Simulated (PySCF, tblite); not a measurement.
# C₅H₁₄GeSSi: geometry, infrared bands and NMR shifts

Aim: predict the infrared bands and NMR shifts of C₅H₁₄GeSSi (`C/C=C\[CH2][GeH2][S]C[SiH3]`).

Programs: tblite 0.8.0 and PySCF 2.14.0, with density-fitted response routines of our own. Each step states its level of theory. These are calculated values for one molecule in the gas phase, unless marked as measured. Atoms are numbered from 0 throughout.

## 1. The molecule as given

22 atoms, charge 0, multiplicity 1; geometry from: force field or distance geometry start.

Bonds of the start (Å): C0–C1 1.50, C1–C2 1.35, C2–C3 1.48, C3–Ge4 1.97, Ge4–S5 2.20, S5–C6 1.82, C6–Si7 1.86, C0–H8 1.12, C0–H9 1.13, C0–H10 1.08, C1–H11 1.08, C2–H12 1.09, C3–H13 1.12, C3–H14 1.10, Ge4–H15 1.54, Ge4–H16 1.57, C6–H17 1.12, C6–H18 1.12, Si7–H19 1.46, Si7–H20 1.47, Si7–H21 1.48.

## 2. Geometry optimisation with GFN2-xTB

Job settings and geometry (Å):

```
{"job": {"kind": "relax", "xc": "GFN2-xTB", "basis": "xTB"}, "charge": 0, "multiplicity": 1}
C     -3.748200    -0.341500     0.852000
C     -3.377800     0.625400    -0.229800
C     -2.230400     0.480100    -0.930300
C     -1.293500    -0.640300    -0.697400
Ge     0.407900     0.209300    -0.177800
S      1.980200    -1.237100    -0.702000
C      3.433100    -0.932800     0.345500
Si     4.136400     0.721300    -0.116500
H     -4.648300     0.093600     1.349600
H     -4.124200    -1.303000     0.401300
H     -2.973300    -0.530900     1.577700
H     -4.040600     1.450200    -0.420600
H     -2.030600     1.227800    -1.692100
H     -1.080000    -1.240000    -1.619700
H     -1.609700    -1.328300     0.104400
H      0.390600     0.603000     1.314500
H      0.565500     1.492100    -1.069900
H      4.163800    -1.777400     0.230100
H      3.135000    -0.930600     1.424100
H      3.038700     1.569100    -0.567100
H      4.810000     1.294800     1.055400
H      5.085000     0.514600    -1.233600
```

Run with:

```bash
$ OMP_NUM_THREADS=1 python probes_run.py task.json out
```

The driver reads the jobs from task.json and runs them one after another.

Standard output:

```text
step      E/eV     max force
  0    -672.37858    2.200
  1    -672.53925    1.924
  2    -672.60081    0.619
  3    -672.63929    0.465
  4    -672.68135    0.429
  5    -672.69361    0.358
  6    -672.71326    0.238
  7    -672.72195    0.208
  8    -672.73248    0.271
  9    -672.74062    0.247
 10    -672.74828    0.203
 11    -672.75419    0.191
 12    -672.75974    0.169
 13    -672.76509    0.204
 14    -672.77027    0.180
 15    -672.77466    0.176
 16    -672.77842    0.138
 17    -672.78203    0.153
 18    -672.78549    0.125
 19    -672.78857    0.134
 20    -672.79139    0.141
 21    -672.79408    0.144
 22    -672.79664    0.109
 23    -672.79887    0.106
 24    -672.80053    0.079
 25    -672.80171    0.082
 26    -672.80268    0.065
 27    -672.80361    0.070
 28    -672.80466    0.088
 29    -672.80591    0.097
 30    -672.80727    0.083
 31    -672.80852    0.087
 32    -672.80961    0.064
 33    -672.81058    0.084
 34    -672.81151    0.090
 35    -672.81246    0.081
 36    -672.81344    0.086
 37    -672.81456    0.104
 38    -672.81584    0.104
 39    -672.81704    0.069
 40    -672.81794    0.052
 41    -672.81874    0.086
 42    -672.81973    0.119
 43    -672.82100    0.125
 44    -672.82237    0.092
 45    -672.82352    0.065
 46    -672.82447    0.082
 47    -672.82548    0.106
 48    -672.82661    0.107
 49    -672.82759    0.080
 50    -672.82832    0.058
 51    -672.82895    0.064
 52    -672.82970    0.065
 53    -672.83056    0.064
 54    -672.83130    0.053
 55    -672.83181    0.045
 56    -672.83218    0.041
 57    -672.83252    0.047
 58    -672.83284    0.052
 59    -672.83315    0.055
 60    -672.83352    0.061
 61    -672.83410    0.069
 62    -672.83477    0.068
 63    -672.83529    0.051
 64    -672.83566    0.041
 65    -672.83597    0.037
 66    -672.83638    0.053
 67    -672.83691    0.067
 68    -672.83744    0.056
 69    -672.83784    0.040
 70    -672.83818    0.046
 71    -672.83862    0.054
 72    -672.83929    0.080
 73    -672.84013    0.081
 74    -672.84092    0.063
 75    -672.84160    0.059
 76    -672.84230    0.060
 77    -672.84305    0.106
 78    -672.84414    0.107
 79    -672.84539    0.072
 80    -672.84625    0.052
 81    -672.84686    0.065
 82    -672.84781    0.067
 83    -672.84871    0.062
 84    -672.84947    0.055
 85    -672.84999    0.053
 86    -672.85035    0.042
 87    -672.85064    0.029
 88    -672.85086    0.031
 89    -672.85107    0.030
 90    -672.85123    0.029
 91    -672.85140    0.025
 92    -672.85153    0.025
 93    -672.85168    0.029
 94    -672.85186    0.033
 95    -672.85205    0.029
 96    -672.85220    0.024
 97    -672.85231    0.021
 98    -672.85241    0.025
 99    -672.85250    0.022
100    -672.85258    0.021
101    -672.85265    0.019
102    -672.85272    0.017
103    -672.85279    0.020
104    -672.85287    0.021
105    -672.85296    0.019
106    -672.85305    0.021
107    -672.85315    0.036
108    -672.85327    0.026
109    -672.85344    0.028
110    -672.85364    0.029
111    -672.85388    0.035
112    -672.85415    0.042
113    -672.85441    0.035
114    -672.85466    0.032
115    -672.85491    0.031
116    -672.85518    0.040
117    -672.85547    0.038
118    -672.85567    0.028
119    -672.85578    0.025
120    -672.85585    0.017
121    -672.85591    0.019
122    -672.85601    0.035
123    -672.85614    0.041
124    -672.85630    0.033
125    -672.85647    0.034
126    -672.85667    0.030
127    -672.85691    0.042
128    -672.85720    0.047
129    -672.85746    0.034
130    -672.85766    0.033
131    -672.85780    0.024
132    -672.85791    0.028
133    -672.85799    0.020
134    -672.85805    0.028
135    -672.85812    0.028
136    -672.85818    0.027
137    -672.85824    0.024
138    -672.85829    0.017
139    -672.85833    0.019
140    -672.85837    0.017
141    -672.85841    0.016
142    -672.85845    0.014
143    -672.85848    0.012
144    -672.85852    0.017
145    -672.85857    0.024
146    -672.85865    0.024
147    -672.85874    0.019
148    -672.85884    0.018
149    -672.85892    0.024
150    -672.85900    0.032
151    -672.85907    0.027
152    -672.85915    0.022
153    -672.85921    0.015
154    -672.85925    0.015
155    -672.85930    0.020
156    -672.85935    0.018
157    -672.85942    0.020
158    -672.85949    0.016
159    -672.85955    0.018
160    -672.85965    0.027
161    -672.85979    0.037
162    -672.86000    0.043
163    -672.86022    0.041
164    -672.86048    0.053
165    -672.86073    0.054
166    -672.86105    0.042
167    -672.86134    0.036
168    -672.86169    0.042
169    -672.86194    0.049
170    -672.86216    0.100
171    -672.86230    0.058
172    -672.86281    0.033
173    -672.86311    0.036
174    -672.86345    0.057
175    -672.86364    0.027
176    -672.86374    0.023
177    -672.86382    0.017
178    -672.86393    0.023
179    -672.86405    0.029
180    -672.86417    0.029
181    -672.86428    0.029
182    -672.86436    0.035
183    -672.86444    0.018
184    -672.86449    0.015
185    -672.86455    0.015
186    -672.86461    0.017
187    -672.86466    0.019
188    -672.86470    0.016
189    -672.86473    0.011
190    -672.86474    0.013
191    -672.86477    0.011
192    -672.86479    0.010
```

Along the way: (not every step is listed)

| step | energy from step 0 (eV) | largest force (eV/Å) |
| --- | --- | --- |
| 0 | 0.0000 | 2.1998 |
| 1 | -0.1607 | 1.9240 |
| 2 | -0.2222 | 0.6186 |
| 3 | -0.2607 | 0.4652 |
| 4 | -0.3028 | 0.4287 |
| 5 | -0.3150 | 0.3584 |
| 6 | -0.3347 | 0.2383 |
| 7 | -0.3434 | 0.2076 |
| 8 | -0.3539 | 0.2706 |
| 25 | -0.4231 | 0.0822 |
| 42 | -0.4411 | 0.1191 |
| 59 | -0.4546 | 0.0549 |
| 76 | -0.4637 | 0.0604 |
| 93 | -0.4731 | 0.0292 |
| 110 | -0.4751 | 0.0292 |
| 127 | -0.4783 | 0.0420 |
| 144 | -0.4799 | 0.0171 |
| 161 | -0.4812 | 0.0373 |
| 178 | -0.4853 | 0.0228 |
| 187 | -0.4861 | 0.0193 |
| 188 | -0.4861 | 0.0157 |
| 189 | -0.4861 | 0.0110 |
| 190 | -0.4862 | 0.0135 |
| 191 | -0.4862 | 0.0114 |
| 192 | -0.4862 | 0.0098 |

Distances of close pairs at the start and the end, largest changes first:

| bond | before (Å) | after (Å) | change (Å) |
| --- | --- | --- | --- |
| Ge4–H16 | 1.570 | 1.521 | -0.050 |
| C6–Si7 | 1.856 | 1.903 | +0.047 |
| C0–H9 | 1.126 | 1.091 | -0.035 |
| C6–H17 | 1.123 | 1.088 | -0.034 |
| C6–H18 | 1.119 | 1.089 | -0.030 |
| C3–H13 | 1.121 | 1.091 | -0.030 |
| C0–H8 | 1.117 | 1.088 | -0.029 |
| C1–C2 | 1.352 | 1.326 | -0.026 |

The final coordinates are the input of the step that follows.

## 3. Vibrational analysis with GFN2-xTB

Job settings and geometry (Å):

```
{"job": {"kind": "ir", "xc": "GFN2-xTB", "basis": "xTB"}, "charge": 0, "multiplicity": 1}
C     -3.324771    -0.402866     1.079163
C     -3.350628     0.477384    -0.127948
C     -2.500150     0.420701    -1.143968
C     -1.363423    -0.533676    -1.268798
Ge     0.288783     0.183295    -0.412070
S      1.882881    -1.353789    -0.495058
C      3.098612    -0.692006     0.712105
Si     4.225125     0.645901    -0.037034
H     -3.624643     0.161283     1.959995
H     -4.026326    -1.230053     0.959581
H     -2.331915    -0.814514     1.250353
H     -4.153418     1.202295    -0.155542
H     -2.606825     1.123654    -1.959682
H     -1.135882    -0.712527    -2.320668
H     -1.597162    -1.495753    -0.812869
H      0.081258     0.556421     1.049002
H      0.726999     1.481508    -1.071947
H      3.671615    -1.564876     1.019193
H      2.546589    -0.333562     1.580035
H      3.410256     1.817479    -0.368459
H      5.208857     0.983485     0.993553
H      4.863759     0.099601    -1.231357
```

Standard output:

```text
mode    cm-1     km/mol
  1       3.8      0.61
  2      15.7      0.08
  3      39.4      0.61
  4      48.2      0.78
  5      63.0      1.20
  6      75.7      0.44
  7     109.4      0.38
  8     153.3      0.99
  9     166.6      0.43
 10     208.5      4.20
 11     290.3      2.62
 12     376.5     17.12
 13     385.3     27.75
 14     402.0     27.38
 15     500.2     38.26
 16     522.6     37.92
 17     538.9     24.81
 18     565.2     52.24
 19     578.4      6.20
 20     656.0    382.02
 21     667.1     18.54
 22     724.7      6.99
 23     757.3     41.67
 24     763.8    256.13
 25     770.2    169.73
 26     782.2    158.97
 27     787.9    141.49
 28     802.8     86.18
 29     847.5    291.96
 30     915.9      1.97
 31     954.4      9.50
 32    1027.7     31.67
 33    1042.6      5.83
 34    1071.9      2.38
 35    1074.0      7.34
 36    1143.7      6.82
 37    1172.3     24.40
 38    1175.5     15.21
 39    1264.4      1.93
 40    1350.5     24.19
 41    1402.6     12.98
 42    1432.8      2.95
 43    1441.0      1.28
 44    1478.3      1.80
 45    1489.5      1.71
 46    1717.2      7.53
 47    1813.7    229.17
 48    1873.6    502.83
 49    2251.1    227.36
 50    2261.8    338.86
 51    2297.4    242.51
 52    2960.7     22.12
 53    2966.9     13.77
 54    2973.0     20.09
 55    2984.5     31.98
 56    2997.9     12.14
 57    3019.6     29.22
 58    3028.3     24.03
 59    3046.8     22.51
 60    3063.6     93.76
```

Which atoms move in the most intense modes:

| cm⁻¹ | km/mol | atoms |
| --- | --- | --- |
| 656 | 382.0 | H16 46 %, H15 41 % |
| 764 | 256.1 | H21 38 %, H20 34 % |
| 848 | 292.0 | H15 49 %, H16 45 % |
| 1814 | 229.2 | H15 55 %, H16 44 % |
| 1874 | 502.8 | H16 54 %, H15 44 % |
| 2251 | 227.4 | H19 97 % |
| 2262 | 338.9 | H20 96 % |
| 2297 | 242.5 | H21 96 % |

## 4. Nuclear shieldings: PBE0/pcSseg-1

Settings changed since step 3:

```diff
@@ -1,2 +1,2 @@
-{"job": {"kind": "ir", "xc": "GFN2-xTB", "basis": "xTB"}, "charge": 0, "multiplicity": 1}
+{"job": {"kind": "nmr", "xc": "PBE0", "basis": "pcSseg-1"}, "charge": 0, "multiplicity": 1}
 C     -3.324771    -0.402866     1.079163
```

With the program's defaults for keys left out, this is: GIAO PBE0/pcSseg-1 NMR shielding, non-relativistic, gas phase.

Standard output:

```text
coarse grid: 80656 points
cycle   1  E = -2962.5020454522  dE = -1.639e-01  |g| = 9.434e-01  |ddm| = 4.244e+00
cycle   2  E = -2962.4643573343  dE =  3.769e-02  |g| = 1.003e+00  |ddm| = 1.237e+00
cycle   3  E = -2962.5903265406  dE = -1.260e-01  |g| = 1.004e-01  |ddm| = 8.024e-01
cycle   4  E = -2962.5921605189  dE = -1.834e-03  |g| = 3.182e-02  |ddm| = 1.407e-01
cycle   5  E = -2962.5924409062  dE = -2.804e-04  |g| = 9.850e-03  |ddm| = 4.365e-02
cycle   6  E = -2962.5924635732  dE = -2.267e-05  |g| = 3.125e-03  |ddm| = 1.037e-02
cycle   7  E = -2962.5924660083  dE = -2.435e-06  |g| = 7.998e-04  |ddm| = 3.228e-03
final grid: 167960 points
cycle   8  E = -2962.5925699711  dE =  4.073e-08  |g| = 1.207e-03  |ddm| = 2.831e-03
cycle   9  E = -2962.5925693451  dE =  6.260e-07  |g| = 1.964e-03  |ddm| = 2.626e-03
cycle  10  E = -2962.5925703444  dE = -9.994e-07  |g| = 1.699e-04  |ddm| = 1.639e-03
cycle  11  E = -2962.5925703514  dE = -6.950e-09  |g| = 1.996e-05  |ddm| = 1.415e-04
cycle  12  E = -2962.5925703515  dE = -9.823e-11  |g| = 8.583e-06  |ddm| = 3.042e-05
converged SCF energy = -2962.5925703515

GIAO shielding tensors (ppm)
atom      isotropic    diamagn.    paramagn.     s11        s22        s33       span
  0 C      171.280     249.756     -78.476    156.712    175.388    181.740     25.028
  1 C       52.462     254.764    -202.301    -63.507     62.193    158.701    222.208
  2 C       56.070     256.511    -200.442    -56.788     68.362    156.635    213.423
  3 C      168.738     253.392     -84.654    142.919    175.500    187.793     44.874
  4 Ge    1407.966    2760.398   -1352.432   1290.095   1371.912   1561.892    271.797
  5 S      686.505    1061.237    -374.732    554.218    608.209    897.088    342.870
  6 C      175.025     255.243     -80.218    158.085    169.654    197.335     39.250
  7 Si     422.521     878.832    -456.311    387.294    419.555    460.714     73.420
  8 H       30.062      29.223       0.839     26.564     27.252     36.371      9.807
  9 H       29.933      27.425       2.509     26.012     26.835     36.953     10.941
 10 H       29.649      33.774      -4.125     24.351     30.379     34.215      9.864
 11 H       25.921      29.039      -3.117     23.370     25.814     28.580      5.210
 12 H       25.898      30.770      -4.873     22.729     26.310     28.654      5.925
 13 H       29.700      31.918      -2.218     24.258     28.768     36.074     11.817
 14 H       29.373      33.201      -3.828     24.813     29.144     34.161      9.349
 15 H       27.211      33.009      -5.799     20.554     24.071     37.007     16.453
 16 H       26.697      32.356      -5.658     18.997     23.596     37.499     18.501
 17 H       29.730      30.067      -0.338     22.919     27.615     38.655     15.737
 18 H       29.988      33.160      -3.172     23.672     29.985     36.307     12.635
 19 H       27.705      28.623      -0.917     23.005     28.736     31.375      8.370
 20 H       27.641      27.546       0.095     23.705     24.938     34.279     10.574
 21 H       27.875      28.404      -0.529     24.398     26.101     33.124      8.726
```

Wall time 2.1 min (1 thread of Intel Xeon at 2.70GHz, shared host); peak memory 1.2 GiB.

The references, computed at this level on geometries of the same kind, shield at (ppm): 1H TMS 31.72, 13C TMS 186.9, 29Si TMS 349.2, 33S CS2 504, 73Ge GeMe4 1331. Their shielding less the atom's gives the shift. The references are single molecules in the gas phase. Atoms listed in one row are averaged.

| atoms | environment | σ (ppm) | δ (ppm) |
| --- | --- | --- | --- |
| C1 | alkene CH | 52.5 | 134.5 |
| C2 | alkene CH | 56.1 | 130.9 |
| C3 | allylic sp3 CH2 bonded to Ge | 168.7 | 18.2 |
| C0 | allylic methyl carbon | 171.3 | 15.6 |
| C6 | sp3 CH2 bonded to S and Si | 175.0 | 11.9 |
| H12 | hydrogen on an alkene CH | 25.90 | 5.82 |
| H11 | hydrogen on an alkene CH | 25.92 | 5.80 |
| H15, H16 | hydrogen on a germanium bonded to C, S | 26.95 | 4.76 |
| H19, H20, H21 | hydrogen on a silicon bonded to C | 27.74 | 3.98 |
| H13, H14 | hydrogen on an allylic sp3 CH2 bonded to Ge | 29.54 | 2.18 |
| H17, H18 | hydrogen on an sp3 CH2 bonded to S and Si | 29.86 | 1.86 |
| H8, H9, H10 | hydrogen on an allylic methyl carbon | 29.88 | 1.84 |
| Ge4 | germanium bonded to C, S, 2 H | 1408 | -77 |
| S5 | sulfur bonded to C, Ge | 687 | -183 |
| Si7 | silicon bonded to C, 3 H | 422.5 | -73.4 |

The run also stored atomic charges by several schemes (e):

| atoms | Mulliken | IAO | Hirshfeld | ESP fit |
| --- | --- | --- | --- | --- |
| C0 | -0.23 | -0.43 | -0.12 | -0.31 |
| C1 | -0.22 | -0.15 | -0.05 | 0.08 |
| C2 | -0.17 | -0.16 | -0.06 | -0.57 |
| C3 | -0.43 | -0.49 | -0.14 | 0.13 |
| Ge4 | 0.32 | 0.57 | 0.31 | 0.16 |
| S5 | -0.22 | -0.18 | -0.11 | -0.32 |
| C6 | -0.62 | -0.61 | -0.16 | -0.22 |
| Si7 | 0.54 | 0.61 | 0.31 | 0.40 |

Mayer bond orders: C0–C1 1.07, C1–C2 1.93, C2–C3 1.04, C3–Ge4 0.95, Ge4–S5 0.99, S5–C6 0.97, C6–Si7 0.88.

## 5. Summary of results

| quantity | value |
| --- | --- |
| strongest single infrared mode (GFN2-xTB) | 1874 cm⁻¹, 503 km/mol |
| zero-point energy (GFN2-xTB) | 101.9 kcal/mol |
| 13C shifts against TMS (PBE0/pcSseg-1) | 134.5, 130.9, 18.2, 15.6, 11.9 ppm |
| 1H shifts against TMS (PBE0/pcSseg-1, means over atoms taken as alike) | 5.82, 5.80, 4.76, 3.98, 2.18, 1.86, 1.84 ppm |
| 73Ge shifts against GeMe4 (PBE0/pcSseg-1) | -77 ppm |
| 33S shifts against CS2 (PBE0/pcSseg-1) | -183 ppm |
| 29Si shifts against TMS (PBE0/pcSseg-1) | -73.4 ppm |

What this shows: The optimisation took 192 steps and gained 0.486 eV; among the close pairs (by a distance rule), Ge4–H16 changed most, from 1.570 to 1.521 Å. No mode is imaginary among the 60: a minimum at this level. The strongest single mode, at 1874 cm⁻¹, moves mainly H16 and H15. Unscaled tight-binding wavenumbers are off by several per cent, some by more. Its intensities can rank the bands wrongly. At PBE0/pcSseg-1: The largest span, 343 ppm, is at S5, where the paramagnetic term is -375 ppm. Spin-orbit coupling is left out, which matters for shieldings and couplings at and beside the heavy atoms.
